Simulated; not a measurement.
# VHgO3: a trial structure relaxed

Where does VHgO3 go from the start given, hexagonal perovskite (2H) type (P6_3/mmc, No. 194)?

Program: an electronic-structure code. Level of theory: DFT PBE, scalar-relativistic, plane waves, PAW. These are calculated values, not measurements.

## 1. Starting point

Symmetry: P6_3/mmc, No. 194, hexagonal system. The conventional cell has a = 5.858 Å, b = 5.858 Å, c = 5.004 Å, α = 90.00°, β = 90.00°, γ = 120.00°. Around V (site symmetry -6m2) lie 12 O at 2.94 to 3.14 Å. Hg (site symmetry -3m) has 6 O at 1.94 Å in its first shell of neighbours. Around O (site symmetry mm2) lie 2 Hg at 1.94 Å.

Coordinates:

```cif
data_structure
_symmetry_space_group_name_H-M 'P 1'
_symmetry_Int_Tables_number 1
_cell_length_a 5.8576
_cell_length_b 5.8576
_cell_length_c 5.0044
_cell_angle_alpha 90.000
_cell_angle_beta 90.000
_cell_angle_gamma 120.000
_cell_volume 148.70
loop_
_atom_site_label
_atom_site_type_symbol
_atom_site_fract_x
_atom_site_fract_y
_atom_site_fract_z
_atom_site_occupancy
V1 V 0.33333 0.66667 0.75000 1
V2 V 0.66667 0.33333 0.25000 1
Hg1 Hg 0.00000 0.00000 0.50000 1
Hg2 Hg 0.00000 0.00000 0.00000 1
O1 O 0.14600 0.29200 0.25000 1
O2 O 0.85400 0.14600 0.75000 1
O3 O 0.85400 0.70800 0.75000 1
O4 O 0.14600 0.85400 0.25000 1
O5 O 0.70800 0.85400 0.25000 1
O6 O 0.29200 0.14600 0.75000 1
```

## 2. Quick check of gap, pressure and forces

The input, input.yaml:

```yaml
crystal:
  lattice:
    - [5.857574377, 0.0, 0.0]
    - [-2.9287871885, 5.072808215, 0.0]
    - [0.0, 0.0, 5.004428553]
  atoms:
    - { symbol: V, position: [0.3333333333, 0.6666666667, 0.75], spin: 2.0 }
    - { symbol: V, position: [0.6666666667, 0.3333333333, 0.25], spin: 2.0 }
    - { symbol: Hg, position: [0.0, 0.0, 0.5] }
    - { symbol: Hg, position: [0.0, 0.0, 0.0] }
    - { symbol: O, position: [0.146, 0.2919999999, 0.25] }
    - { symbol: O, position: [0.854, 0.146, 0.75] }
    - { symbol: O, position: [0.854, 0.7080000001, 0.75] }
    - { symbol: O, position: [0.146, 0.854, 0.25] }
    - { symbol: O, position: [0.7080000001, 0.854, 0.25] }
    - { symbol: O, position: [0.2919999999, 0.146, 0.75] }
basis:
  ecutwfc: 420
kpoints:
  mp_grid: { grid: [6, 6, 4] }
hamiltonian:
  xc: pbe
scf:
  occupations: { method: gaussian, width: 0.1 }
  lower_state_search: "off"
output:
  forces: true
  stress: true
  eigenvalues: true
  populations: true
magnetization:
  spin_polarized: true
```

Command:

```console
$ dft run input.yaml --threads 1 --pin off --max-ram 2560MiB --backend cpu --events-out ev --progress --plain --runs-dir out
```

Standard output, shortened:

```text
Warning: RAYON_NUM_THREADS=1 ignored (pool sized by the plan → 1); use --threads N
[...]
Pseudopotentials: kind: paw
Pseudopotential: V, paw, valence charge 13, recommended cutoff 420 eV (normal), V.paw
Pseudopotential: Hg, paw, valence charge 20, recommended cutoff 420 eV (normal), Hg.paw
Pseudopotential: O, paw, valence charge 6, recommended cutoff 420 eV (normal), O.paw
Functional definition: PBE
[...]
Crystal: 10 atoms, lattice volume = 148.703 Å³
Basis set: ecut = 420 eV, 2885 PW (Γ), exchange–correlation on 80×80×72 points (8 copies of the dense FFT grid, shifted against one another)
Bands: 64, of which v1, the nominal top of the filled ones, is band 51 counted from 1 (50 counted from 0)
Symmetry: 24 space group operations
[...]
  atom   7  O      0.00000000    -6.56867099     0.00000000
  atom   8  O      5.68863595    -3.28433550     0.00000000
[...]
--- Stress (GPa, compression-positive) ---
       19.497275       0.000000       0.000000
        0.000000      19.497275       0.000000
        0.000000       0.000000      59.724868
  P = ⅓ Tr σ = 32.9065 GPa (329.065 kbar)
--- Band table (eV; the first three rows and the last of 42) ---
[...]
--- Löwdin populations: 10 sites ---
  site symbol       q [e]    m [muB]
     0      V     11.9856     3.3836
     1      V     11.9856     3.3836
     2     Hg     17.9558    -0.1401
     3     Hg     17.9558    -0.1401
     4      O      6.9013    -0.1772
     5      O      6.9013    -0.1772
     6      O      6.9013    -0.1772
     7      O      6.9013    -0.1772
     8      O      6.9013    -0.1772
     9      O      6.9013    -0.1772
  spilling = 0.006958 (of n_electrons = 102.000000)
```

Wall time 18 s (1 thread of AMD EPYC 9R45 (Zen 5), shared host); peak memory 0.67 GiB.

Per atom:

```
atom  moment in the atom's sphere (μB)  Löwdin electrons
  V1                              3.01             11.99
  V2                              3.01             11.99
 Hg3                             -0.16             17.96
 Hg4                             -0.16             17.96
  O5                             -0.15              6.90
  O6                             -0.15              6.90
  O7                             -0.15              6.90
  O8                             -0.15              6.90
  O9                             -0.15              6.90
 O10                             -0.15              6.90
```

The Löwdin counts miss 0.71 of the 102 electrons, which the atomic orbitals do not span, so they are no charges.

Read-out: pressure 32.9 GPa, largest force 6.57 eV/Å, gap on this mesh none (metal). Stress or forces are large, so a loose relaxation on a coarse mesh comes first.

(Part 1 of 4 ends here.)
